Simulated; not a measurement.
**Mercury, diamond under PBE: from relaxation to bulk modulus**

What does PBE give for mercury in the diamond structure? We relax it, solve it on a dense k-mesh, switch on spin-orbit coupling, then scale the cell to 7 volumes from 88 to 112 % of the relaxed one and try a fit of the equation of state. The k-meshes are 9×9×9 for the relaxation; 12×12×12 for the dense run; 7×7×7 for spin-orbit coupling; 8×8×8 for the volumes.

Computed with an electronic-structure code (DFT PBE, plane waves (420 eV) with PAW, scalar-relativistic, unless a step says otherwise).

### 1 Starting point

Symmetry: Fd-3m, No. 227, cubic system. The conventional cell has a = 6.293 Å, b = 6.293 Å, c = 6.293 Å, α = 90.00°, β = 90.00°, γ = 90.00°. Around Hg (site symmetry -43m) lie 4 Hg at 2.72 Å.

As a file:

```
Hg
1.0
     0.00000    3.14637    3.14637
     3.14637    0.00000    3.14637
     3.14637    3.14637    0.00000
Hg
2
Direct
  0.12500 0.12500 0.12500
  0.87500 0.87500 0.87500
```

### 2 Relaxing cell and atoms

input.yaml

```yaml
crystal:
  lattice:
    - [0.0, 3.1463715427, 3.1463715427]
    - [3.1463715427, 0.0, 3.1463715427]
    - [3.1463715427, 3.1463715427, 0.0]
  atoms:
    - { symbol: Hg, position: [0.125, 0.125, 0.125] }
    - { symbol: Hg, position: [0.875, 0.875, 0.875] }
hamiltonian:
  xc: pbe
  pseudopotentials:
    kind: paw
    paw:
      Hg: "pseudopotentials/Hg.paw"
basis:
  ecutwfc: 420
  fft_grid_basis: typed
kpoints:
  mp_grid: { grid: [9, 9, 9], shift: [0, 0, 0] }
magnetization:
  spin_polarized: false
scf:
  occupations: { method: fermi_dirac, width: 0.1 }
relax:
  max_steps: 60
  f_tol: 0.01
  cell: {}
```

Command:

```console
$ dft run input.yaml --threads 1 --pin off --max-ram 3584MiB --backend cpu --events-out ev --progress --plain --runs-dir out
```

What it wrote:

```text
Engine: dft, x86_64-unknown-linux-gnu
Pseudopotentials: kind: paw
Pseudopotential: Hg, paw, valence charge 20, recommended cutoff 420 eV (normal), <dir>
Functional definition: PBE
  parameter kappa = 0.804
  parameter beta = 0.06672455060314922
  exchange = pbe_x(kappa = kappa, mu = beta*pi^2/3)
  correlation = pbe_c(beta = beta)
Crystal: 2 atoms, lattice volume = 62.296 Å³
Basis set: ecut = 420 eV, 1243 PW (Γ), exchange–correlation on 60×60×60 points (8 copies of the dense FFT grid, shifted against one another)
Bands: 24, of which v1, the nominal top of the filled ones, is band 20 counted from 1 (19 counted from 0)
Symmetry: 48 space group operations
Space group: Fd-3m (ITA 227), of the structure as read, at distance tolerance 4.0e-5 Å
k-points: 35 of 729
Non-local potential: Hg, projectors of the file, l = 0: 3, l = 1: 2, l = 2: 2, l = 3: 1
PAW form: soft (Blöchl's): semilocal exchange-correlation on the pseudo side does not see the compensation charge
PAW one-centre angular grid: Hg, 590 points (default); XC on 64 Gauss nodes
Initial density: superposition of atomic densities (neutral atoms: chi_scale 0, normalization atom), corrected by the library's trained network
Initial wavefunctions: pseudopotential atomic-orbital guess
Functional: x = pbe(κ = 0.804, μ = 0.2195149727645171), c = pbe(β = 0.06672455060314922)
SCF iter   1: F=—  HF=-27626.328007 eV  |F-HF|=—  |Δ(HF+E_count)|=         —  Δρ=6.19e-4  dr2=2.58e-4  ethr=1.77e-3  ⟨swp⟩=5.9  Hψ=3353  notcnv=0
preconditioner: auto → LDOS  [metal: Δε(μ)=0.082 eV  Ē_g=11.017 eV  σ=0.100 eV  W_gap=0.20  n_scr=14 (ndim 8)  ℏωp=23.0 eV  f_vac=0.210  D(μ)=1.14/eV (n_scr^D=8)  β→1.0]
SCF iter   2: F=—  HF=-27626.330361 eV  |F-HF|=—  |Δ(HF+E_count)|=   2.35e-3  Δρ=3.41e-4  dr2=6.60e-5  ethr=6.46e-7  ⟨swp⟩=3.1  Hψ=2091  notcnv=0
SCF iter   3: F=—  HF=-27626.330365 eV  |F-HF|=—  |Δ(HF+E_count)|=   4.64e-6  Δρ=1.89e-4  dr2=1.74e-5  ethr=1.65e-7  ⟨swp⟩=2.1  Hψ=1329  notcnv=0
SCF iter   4: F=—  HF=-27626.330365 eV  |F-HF|=—  |Δ(HF+E_count)|=   3.17e-7  Δρ=5.87e-5  dr2=2.84e-6  ethr=4.35e-8  ⟨swp⟩=2.0  Hψ=1456  notcnv=0
SCF iter   5: F=—  HF=-27626.330366 eV  |F-HF|=—  |Δ(HF+E_count)|=   1.32e-7  Δρ=2.87e-5  dr2=6.87e-7  ethr=7.10e-9  ⟨swp⟩=2.1  Hψ=1151  notcnv=0
SCF iter   6: F=-27626.330366 eV  HF=-27626.330366 eV  |F-HF|=8.64e-9  |Δ(HF+E_count)|=   2.17e-7  Δρ=1.33e-5  dr2=9.61e-8  ethr=2.50e-10  ⟨swp⟩=3.0  Hψ=3155  notcnv=0
SCF 1 converged in 6 iterations: F = -27626.330366 eV  dr2 = 9.61e-8
relax step   1: F+E_penalty+E_count = -27626.33036581 eV  Δ(F+E_penalty+E_count) = +0.000e0 eV  max|allowed force component| = 4.163e-17 eV/Å  Δτ_max = 0.0000 Å  P = +7.684 GPa  Ω = 62.296 Å³  (6 SCF iters, dr2 threshold 1.00e-7 eV, accepted)
Crystal: 2 atoms, lattice volume = 71.858 Å³
Basis set: ecut = 420 eV, 1411 PW (Γ), exchange–correlation on 60×60×60 points (8 copies of the dense FFT grid, shifted against one another)
Initial density: handed on by an earlier stage of this run
Initial wavefunctions: those handed on with the density
iter 1 solved again at ethr=8.04e-5 eV; its pass at ethr=3.10e-3 eV (dr2=3.21e-2 eV) is discarded
SCF iter   1: F=—  HF=-27626.626935 eV  |F-HF|=—  |Δ(HF+E_count)|=         —  Δρ=5.22e-3  dr2=3.31e-2  ethr=8.04e-5  ⟨swp⟩=1.0  Hψ=4604  notcnv=0
preconditioner: auto → none  [metal: Δε(μ)=0.053 eV  Ē_g=10.442 eV  σ=0.100 eV  W_gap=0.13  n_scr=14 (ndim 8)  ℏωp=21.5 eV  f_vac=0.244  D(μ)=1.04/eV (n_scr^D=0)]
SCF iter   2: F=—  HF=-27626.618197 eV  |F-HF|=—  |Δ(HF+E_count)|=   8.74e-3  Δρ=2.38e-3  dr2=2.31e-3  ethr=8.04e-5  ⟨swp⟩=2.0  Hψ=1256  notcnv=0
SCF iter   3: F=—  HF=-27626.617696 eV  |F-HF|=—  |Δ(HF+E_count)|=   5.00e-4  Δρ=7.78e-4  dr2=4.09e-4  ethr=5.77e-6  ⟨swp⟩=2.0  Hψ=1444  notcnv=0
SCF iter   4: F=—  HF=-27626.617735 eV  |F-HF|=—  |Δ(HF+E_count)|=   3.86e-5  Δρ=2.60e-4  dr2=4.55e-5  ethr=1.02e-6  ⟨swp⟩=1.9  Hψ=934  notcnv=0
SCF iter   5: F=—  HF=-27626.617737 eV  |F-HF|=—  |Δ(HF+E_count)|=   2.24e-6  Δρ=4.48e-5  dr2=1.14e-6  ethr=1.14e-7  ⟨swp⟩=2.6  Hψ=1225  notcnv=0
SCF iter   6: F=-27626.617738 eV  HF=-27626.617738 eV  |F-HF|=2.25e-9  |Δ(HF+E_count)|=   4.09e-7  Δρ=3.04e-6  dr2=7.75e-9  ethr=5.00e-10  ⟨swp⟩=4.6  Hψ=2825  notcnv=0
SCF 2 converged in 6 iterations: F = -27626.617738 eV  dr2 = 7.75e-9
relax step   2: F+E_penalty+E_count = -27626.61773770 eV  Δ(F+E_penalty+E_count) = -2.874e-1 eV  max|allowed force component| = 2.498e-16 eV/Å  Δτ_max = 0.0000 Å  P = +2.780 GPa  Ω = 71.858 Å³  energy of the carried Pulay correction = -2.450e-3 eV  (6 SCF iters, dr2 threshold 2.00e-7 eV, accepted)
Crystal: 2 atoms, lattice volume = 78.686 Å³
Basis set: ecut = 420 eV, 1471 PW (Γ), exchange–correlation on 60×60×60 points (8 copies of the dense FFT grid, shifted against one another)
iter 1 solved again at ethr=1.96e-5 eV; its pass at ethr=3.10e-3 eV (dr2=7.85e-3 eV) is discarded
SCF iter   1: F=—  HF=-27626.695100 eV  |F-HF|=—  |Δ(HF+E_count)|=         —  Δρ=2.70e-3  dr2=9.50e-3  ethr=1.96e-5  ⟨swp⟩=1.5  Hψ=4356  notcnv=0
preconditioner: auto → none  [metal: Δε(μ)=0.068 eV  Ē_g=10.026 eV  σ=0.100 eV  W_gap=0.17  n_scr=14 (ndim 8)  ℏωp=20.5 eV  f_vac=0.289  D(μ)=1.01/eV (n_scr^D=0)]
SCF iter   2: F=—  HF=-27626.692547 eV  |F-HF|=—  |Δ(HF+E_count)|=   2.55e-3  Δρ=1.20e-3  dr2=6.05e-4  ethr=1.96e-5  ⟨swp⟩=2.0  Hψ=1258  notcnv=0
SCF iter   3: F=—  HF=-27626.692390 eV  |F-HF|=—  |Δ(HF+E_count)|=   1.57e-4  Δρ=3.87e-4  dr2=1.07e-4  ethr=1.51e-6  ⟨swp⟩=2.0  Hψ=1432  notcnv=0
SCF iter   4: F=—  HF=-27626.692385 eV  |F-HF|=—  |Δ(HF+E_count)|=   5.15e-6  Δρ=1.48e-4  dr2=1.54e-5  ethr=2.67e-7  ⟨swp⟩=1.3  Hψ=883  notcnv=0
SCF iter   5: F=—  HF=-27626.692386 eV  |F-HF|=—  |Δ(HF+E_count)|=   1.23e-6  Δρ=2.91e-5  dr2=4.99e-7  ethr=3.86e-8  ⟨swp⟩=2.8  Hψ=1238  notcnv=0
SCF iter   6: F=-27626.692386 eV  HF=-27626.692386 eV  |F-HF|=5.82e-11  |Δ(HF+E_count)|=   7.45e-8  Δρ=2.56e-6  dr2=4.87e-9  ethr=5.00e-10  ⟨swp⟩=4.0  Hψ=2658  notcnv=0
SCF 3 converged in 6 iterations: F = -27626.692386 eV  dr2 = 4.87e-9
relax step   3: F+E_penalty+E_count = -27626.69238636 eV  Δ(F+E_penalty+E_count) = -7.465e-2 eV  max|allowed force component| = 2.591e-16 eV/Å  Δτ_max = 0.0000 Å  P = +0.986 GPa  Ω = 78.686 Å³  energy of the carried Pulay correction = -3.997e-3 eV  (6 SCF iters, dr2 threshold 2.00e-7 eV, accepted)
[... from here on, the SCF cycles and remarks between the steps are left out ...]
relax step   4: F+E_penalty+E_count = -27626.70816677 eV  Δ(F+E_penalty+E_count) = -1.578e-2 eV  max|allowed force component| = 2.128e-16 eV/Å  Δτ_max = 0.0000 Å  P = +0.288 GPa  Ω = 83.020 Å³  energy of the carried Pulay correction = -4.905e-3 eV  (5 SCF iters, dr2 threshold 2.00e-7 eV, accepted)
relax step   5: F+E_penalty+E_count = -27626.70972887 eV  Δ(F+E_penalty+E_count) = -1.562e-3 eV  max|allowed force component| = 2.637e-16 eV/Å  Δτ_max = 0.0000 Å  P = +0.012 GPa  Ω = 85.161 Å³  energy of the carried Pulay correction = -5.334e-3 eV  (4 SCF iters, dr2 threshold 2.00e-7 eV, accepted)
relax step   6: F+E_penalty+E_count = -27626.72592064 eV  Δ(F+E_penalty+E_count) = -1.619e-2 eV  max|allowed force component| = 2.452e-16 eV/Å  Δτ_max = 0.0000 Å  P = +0.490 GPa  Ω = 85.161 Å³  stress off target by 4.90e-1 GPa  SCF on the basis re-selected at this cell (its energy is not comparable with the rows above)  (8 SCF iters)
relax step   7: F+E_penalty+E_count = -27626.73635310 eV  Δ(F+E_penalty+E_count) = -1.043e-2 eV  max|allowed force component| = 2.452e-16 eV/Å  Δτ_max = 0.0000 Å  P = +0.337 GPa  Ω = 89.535 Å³  energy of the carried Pulay correction = -7.617e-4 eV  (6 SCF iters, dr2 threshold 2.00e-7 eV, accepted)
relax step   8: F+E_penalty+E_count = -27626.74742541 eV  Δ(F+E_penalty+E_count) = -1.107e-2 eV  max|allowed force component| = 2.544e-16 eV/Å  Δτ_max = 0.0000 Å  P = +0.070 GPa  Ω = 100.943 Å³  energy of the carried Pulay correction = -2.678e-3 eV  (6 SCF iters, dr2 threshold 2.00e-7 eV, accepted)
relax step   9: F+E_penalty+E_count = -27626.74813538 eV  Δ(F+E_penalty+E_count) = -7.100e-4 eV  max|allowed force component| = 1.874e-16 eV/Å  Δτ_max = 0.0000 Å  P = +0.041 GPa  Ω = 104.429 Å³  energy of the carried Pulay correction = -3.243e-3 eV  (5 SCF iters, dr2 threshold 1.22e-8 eV, accepted)
relax step  10: F+E_penalty+E_count = -27626.74658515 eV  Δ(F+E_penalty+E_count) = +1.550e-3 eV  max|allowed force component| = 1.434e-16 eV/Å  Δτ_max = 0.0000 Å  P = -0.100 GPa  Ω = 109.930 Å³  energy of the carried Pulay correction = -4.114e-3 eV  (6 SCF iters, rejected (line search))
relax step  11: F+E_penalty+E_count = -27626.74816299 eV  Δ(F+E_penalty+E_count) = -2.762e-5 eV  max|allowed force component| = 1.688e-16 eV/Å  Δτ_max = 0.0000 Å  P = +0.014 GPa  Ω = 105.978 Å³  energy of the carried Pulay correction = -3.490e-3 eV  (6 SCF iters, accepted)
relax step  12: F+E_penalty+E_count = -27626.74806218 eV  Δ(F+E_penalty+E_count) = +1.008e-4 eV  max|allowed force component| = 1.758e-16 eV/Å  Δτ_max = 0.0000 Å  P = -0.004 GPa  Ω = 106.763 Å³  energy of the carried Pulay correction = -3.615e-3 eV  (6 SCF iters, accepted)
iter 1 solved again at ethr=3.24e-7 eV; its pass at ethr=3.10e-3 eV (dr2=1.30e-4 eV) is discarded
SCF iter   1: F=—  HF=-27626.736211 eV  |F-HF|=—  |Δ(HF+E_count)|=         —  Δρ=7.15e-4  dr2=1.26e-4  ethr=3.24e-7  ⟨swp⟩=3.0  Hψ=5280  notcnv=0
preconditioner: auto → none  [insulator: Δε(μ)=0.325 eV  Ē_g=9.028 eV  σ=0.100 eV  W_gap=0.63  n_scr=14 (ndim 8)  ℏωp=17.6 eV  f_vac=0.390  D(μ)=0.18/eV (n_scr^D=0)  ε∞_Penn≈4.8]
SCF iter   2: F=—  HF=-27626.742764 eV  |F-HF|=—  |Δ(HF+E_count)|=   6.55e-3  Δρ=3.54e-4  dr2=3.39e-5  ethr=3.15e-7  ⟨swp⟩=3.0  Hψ=1464  notcnv=0
SCF iter   3: F=—  HF=-27626.745788 eV  |F-HF|=—  |Δ(HF+E_count)|=   3.02e-3  Δρ=2.42e-4  dr2=1.12e-5  ethr=8.47e-8  ⟨swp⟩=2.1  Hψ=1281  notcnv=0
SCF iter   4: F=—  HF=-27626.749558 eV  |F-HF|=—  |Δ(HF+E_count)|=   3.77e-3  Δρ=1.21e-4  dr2=5.81e-6  ethr=2.79e-8  ⟨swp⟩=3.0  Hψ=1323  notcnv=0
SCF iter   5: F=—  HF=-27626.751229 eV  |F-HF|=—  |Δ(HF+E_count)|=   1.67e-3  Δρ=6.58e-6  dr2=5.68e-8  ethr=1.45e-8  ⟨swp⟩=2.3  Hψ=1287  notcnv=0
SCF iter   6: F=—  HF=-27626.751236 eV  |F-HF|=—  |Δ(HF+E_count)|=   6.27e-6  Δρ=7.91e-7  dr2=6.01e-10  ethr=1.42e-10  ⟨swp⟩=2.0  Hψ=1274  notcnv=0
SCF iter   7: F=—  HF=-27626.751236 eV  |F-HF|=—  |Δ(HF+E_count)|=   2.07e-8  Δρ=2.57e-7  dr2=6.16e-11  ethr=1.50e-12  ⟨swp⟩=3.0  Hψ=1335  notcnv=0
SCF iter   8: F=-27626.751236 eV  HF=-27626.751236 eV  |F-HF|=2.18e-11  |Δ(HF+E_count)|=  1.13e-10  Δρ=4.32e-8  dr2=1.86e-12  ethr=1.00e-12  ⟨swp⟩=6.0  Hψ=3550  notcnv=0
SCF 13 converged in 8 iterations: F = -27626.751236 eV  dr2 = 1.86e-12
relax step  13: F+E_penalty+E_count = -27626.75123576 eV  Δ(F+E_penalty+E_count) = -3.174e-3 eV  max|allowed force component| = 1.457e-16 eV/Å  Δτ_max = 0.0000 Å  P = +0.044 GPa  Ω = 106.763 Å³  stress off target by 4.42e-2 GPa  SCF on the basis re-selected at this cell (its energy is not comparable with the rows above)  (8 SCF iters)
basis re-selected at this cell: Δ(F+E_penalty+E_count) = -3.174e-3 eV, ΔP = +0.049 GPa vs the last step (what re-selecting the basis moved, of the pressure what is left beyond the Pulay correction that the steps carried, after the strain that the cell walked since its last selection, with what the two solves' SCF thresholds leave and, on support functions, any second-order correction that the steps lacked; it is no measure of the basis error at this ecutwfc). This SCF's stress stands 4.42e-2 GPa from its target on what of the cell is left free (relax.cell.stress_tol is 5.00e-2 GPa) and its largest allowed force component is 1.46e-16 eV/Å (relax.f_tol is 1.00e-2 eV/Å): within both
SCF converged after 8 iterations
Free energy (F): -27626.751236 eV
Harris-Foulkes:  -27626.751236 eV  (|F-HF|=2.18e-11)
Internal energy: -27626.744845 eV  (E = F + TS)
E sigma→0 (E₀):  -27626.748041 eV
Entropy (-TS):   -0.006391 eV (-3.195 meV/atom)
Fermi energy:    4.862384 eV
--- Per-component energies (eV) ---
  E_band       = -1173.004587
  E_kinetic    = 1210.315947
  E_local      = -7945.329625  (includes V_loc(G=0)·N_el)
  E_nonlocal   = 145.628424
  E_hartree    = 3415.055161
  E_xc         = -440.100552
  E_vxc        = -523.043379  (∫ρ·V_xc dr)
  E_paw        = -19892.147446  (= ΣΔE_a)
  E_vpaw       = -890.688051  (= ΣTr[D̂ρ^β])
  E_aug_tail   = 0.001859  (compensation charges beyond the density's cutoff)
  E_ewald      = -4120.168613
  E_smearing   = -0.006391  (= −TS)
  E_closure    = -0.000000  (closes the sum)
  Σ components = -27626.751236   (vs F -27626.751236, Δ=0.00e0)
--- Forces (eV/Å), atoms counted from 1 ---
  atom   1  Hg     0.00000000     0.00000000     0.00000000
  atom   2  Hg    -0.00000000    -0.00000000    -0.00000000
  max |Σ_I F_I| component: 4.63e-18 eV/Å
--- Stress (GPa, compression-positive) ---
        0.044203       0.000000       0.000000
        0.000000       0.044203       0.000000
        0.000000       0.000000       0.044203
  P = ⅓ Tr σ = 0.0442 GPa (0.442 kbar)
--- Relaxed structure (11 steps of the walk, 10 accepted, 2 SCFs on fresh bases) ---
  F+E_penalty+E_count = -27626.75123576 eV   max|allowed force component| = 1.457e-16 eV/Å   (the final SCF, on the basis selected at the relaxed cell)
  cell:  # Å, volume = 106.7634 Å³
    - [5.885154819201438e-33, 3.7652819282604195, 3.7652819282604195]
    - [3.7652819282604195, 9.197146398169508e-33, 3.7652819282604195]
    - [3.7652819282604195, 3.7652819282604195, 4.4839273889481195e-33]
  atoms:
    - { symbol: Hg, position: [0.125, 0.125, 0.125] }
    - { symbol: Hg, position: [0.875, 0.875, 0.875] }
```

Run time: 49 s. Hardware: 1 thread of Intel Xeon Platinum 8259CL at 2.50GHz (Skylake/Cascade Lake), shared host; peak memory 0.57 GiB.

Relaxation path:

```tsv
step	energy change (meV/atom)	largest force (eV/Å)	pressure (GPa)	volume (Å³/atom)	accepted
1	0.00	0.0000	7.68	31.148	yes
2	-143.69	0.0000	2.78	35.929	yes
3	-181.01	0.0000	0.99	39.343	yes
4	-188.90	0.0000	0.29	41.510	yes
5	-189.68	0.0000	0.01	42.580	yes
6	-197.78	0.0000	0.49	42.580	yes
7	-202.99	0.0000	0.34	44.767	yes
8	-208.53	0.0000	0.07	50.472	yes
9	-208.88	0.0000	0.04	52.215	yes
10	-208.11	0.0000	-0.10	54.965	no
11	-208.90	0.0000	0.01	52.989	yes
12	-208.85	0.0000	0.00	53.382	yes
13	-210.43	0.0000	0.04	53.382	yes
```

Steps that repeat a cell are solved on a basis chosen anew, so their changes of energy are no gain of the relaxation.

Changes in the cell that was computed:

|  | before | after | change |
| --- | --- | --- | --- |
| a (Å) | 4.450 | 5.325 | +19.7 % |
| b (Å) | 4.450 | 5.325 | +19.7 % |
| c (Å) | 4.450 | 5.325 | +19.7 % |
| volume (Å³/atom) | 31.148 | 53.382 | +71.4 % |
| shortest distance (Å) | 2.725 | 3.261 | +19.7 % |
| space group (spins left aside) | Fd-3m | Fd-3m | same |

### 3 The energy on a finer k-mesh

input.yaml

```yaml
crystal:
  lattice:
    - [0.0, 3.7652819283, 3.7652819283]
    - [3.7652819283, 0.0, 3.7652819283]
    - [3.7652819283, 3.7652819283, 0.0]
  atoms:
    - { symbol: Hg, position: [0.125, 0.125, 0.125] }
    - { symbol: Hg, position: [0.875, 0.875, 0.875] }
hamiltonian:
  xc: pbe
  pseudopotentials:
    kind: paw
    paw:
      Hg: "pseudopotentials/Hg.paw"
basis:
  ecutwfc: 420
  fft_grid_basis: typed
kpoints:
  mp_grid: { grid: [12, 12, 12], shift: [0, 0, 0] }
magnetization:
  spin_polarized: false
scf:
  occupations: { method: fermi_dirac, width: 0.1 }
output:
  write_density: true
  write_potential: true
  elf: true
  volumetric_format: npy
```

Command:

```console
$ dft run input.yaml --threads 1 --pin off --max-ram 3584MiB --backend cpu --events-out ev --progress --plain --runs-dir out
```

What it wrote, shortened:

```text
[...]
[... 3 set-up lines as earlier in the session ...]
[...]
Crystal: 2 atoms, lattice volume = 106.763 Å³
Basis set: ecut = 420 eV, 2085 PW (Γ)
Bands: 24, of which v1, the nominal top of the filled ones, is band 20 counted from 1 (19 counted from 0)
[... 1 set-up line as earlier in the session ...]
Space group: Fd-3m (ITA 227), of the structure as read, at distance tolerance 4.7e-5 Å
k-points: 72 of 1728
[...]
SCF iter   1: F=—  HF=-27626.749981 eV  |F-HF|=—  |Δ(HF+E_count)|=         —  Δρ=1.67e-3  dr2=4.29e-3  ethr=1.77e-3  ⟨swp⟩=5.4  Hψ=6915  notcnv=0
[...]
SCF iter   6: F=-27626.751346 eV  HF=-27626.751346 eV  |F-HF|=7.95e-9  |Δ(HF+E_count)|=   2.49e-8  Δρ=4.92e-6  dr2=1.51e-8  ethr=2.50e-10  ⟨swp⟩=4.3  Hψ=4914  notcnv=0
[...]
SCF converged after 6 iterations
Free energy (F): -27626.751346 eV
[...]
E sigma→0 (E₀):  -27626.748102 eV
Entropy (-TS):   -0.006489 eV (-3.244 meV/atom)
Fermi energy:    4.869672 eV
[...]
--- Band table (eV; the first three rows and the last of 72) ---
  k-point 0: bands = ["-109.9653", "-109.9647", "-58.4183", "-58.4183", "-58.4183", "-58.4094", "-58.4094", "-58.4094", "-2.1657", "-2.1657", "-2.1657", "-2.1266", "-2.1266", "-1.6160", "-1.6160", "-1.6160", "-1.5147", "-1.5147", "-1.2552", "5.0725", "8.3401", "8.3401", "8.3401", "9.6488"]
[...]
```

Wall time 11 s (1 thread of Intel Xeon Platinum 8259CL at 2.50GHz (Skylake/Cascade Lake), shared host); peak memory 0.6 GiB.

The maps below are laid out on this run's own conventional cell (a, b, c = 7.531, 7.531, 7.531 Å).

Density in a lattice plane of the grid's cell (edges 7.53 and 7.53 Å, at 0.125 of the third edge), which holds Hg.

Values in e/Å³, 12 rows by 12 columns:
```
0.05 0.08 0.08 0.05 0.03 0.03 0.02 0.01 0.01 0.02 0.03 0.03
0.02 0.01 0.01 0.02 0.03 0.03 0.05 0.08 0.08 0.05 0.03 0.03
0.01 0.00 0.00 0.01 0.02 0.05 0.20 0.92 0.92 0.21 0.05 0.02
0.00 0.00 0.00 0.00 0.01 0.08 0.80 9.12 9.15 0.92 0.08 0.01
0.00 0.00 0.00 0.00 0.01 0.08 0.79 9.12 9.12 0.92 0.08 0.01
0.01 0.00 0.00 0.01 0.02 0.05 0.20 0.79 0.80 0.20 0.05 0.02
0.02 0.01 0.01 0.02 0.03 0.03 0.05 0.08 0.08 0.05 0.03 0.03
0.05 0.08 0.08 0.05 0.03 0.03 0.02 0.01 0.01 0.02 0.03 0.03
0.20 0.92 0.92 0.21 0.05 0.02 0.01 0.00 0.00 0.01 0.02 0.05
0.80 9.12 9.15 0.92 0.08 0.01 0.00 0.00 0.00 0.00 0.01 0.08
0.79 9.12 9.12 0.92 0.08 0.01 0.00 0.00 0.00 0.00 0.01 0.08
0.20 0.79 0.80 0.20 0.05 0.02 0.01 0.00 0.00 0.01 0.02 0.05
```
Columns run along the first of these edges and rows up along the second, over one cell in 12 and 12 even steps from the bottom left corner. Atoms in the plane (fractional): Hg at (0.12, 0.12), Hg at (0.63, 0.63).

ELF in the same plane.

Values, 12 rows by 12 columns:
```
0.11 0.25 0.25 0.11 0.09 0.12 0.05 0.03 0.04 0.05 0.12 0.09
0.05 0.04 0.04 0.05 0.12 0.09 0.11 0.24 0.24 0.11 0.09 0.12
0.03 0.01 0.01 0.03 0.05 0.11 0.30 0.39 0.39 0.30 0.11 0.05
0.01 0.00 0.00 0.01 0.04 0.25 0.38 0.55 0.55 0.39 0.24 0.04
0.01 0.00 0.00 0.01 0.04 0.25 0.38 0.55 0.55 0.39 0.24 0.03
0.03 0.01 0.01 0.03 0.05 0.11 0.31 0.38 0.38 0.30 0.11 0.05
0.05 0.03 0.04 0.05 0.12 0.09 0.11 0.25 0.25 0.11 0.09 0.12
0.11 0.24 0.24 0.11 0.09 0.12 0.05 0.04 0.04 0.05 0.12 0.09
0.30 0.39 0.39 0.30 0.11 0.05 0.03 0.01 0.01 0.03 0.05 0.11
0.38 0.55 0.55 0.39 0.24 0.04 0.01 0.00 0.00 0.01 0.04 0.25
0.38 0.55 0.55 0.39 0.24 0.03 0.01 0.00 0.00 0.01 0.04 0.25
0.31 0.38 0.38 0.30 0.11 0.05 0.03 0.01 0.01 0.03 0.05 0.11
```
Columns run along the first of these edges and rows up along the second, over one cell in 12 and 12 even steps from the bottom left corner. Atoms in the plane (fractional): Hg at (0.12, 0.12), Hg at (0.63, 0.63).

Both are smooth fields of the valence electrons: close to the nuclei they are not physical.

(Continued in part 2 of 2.)
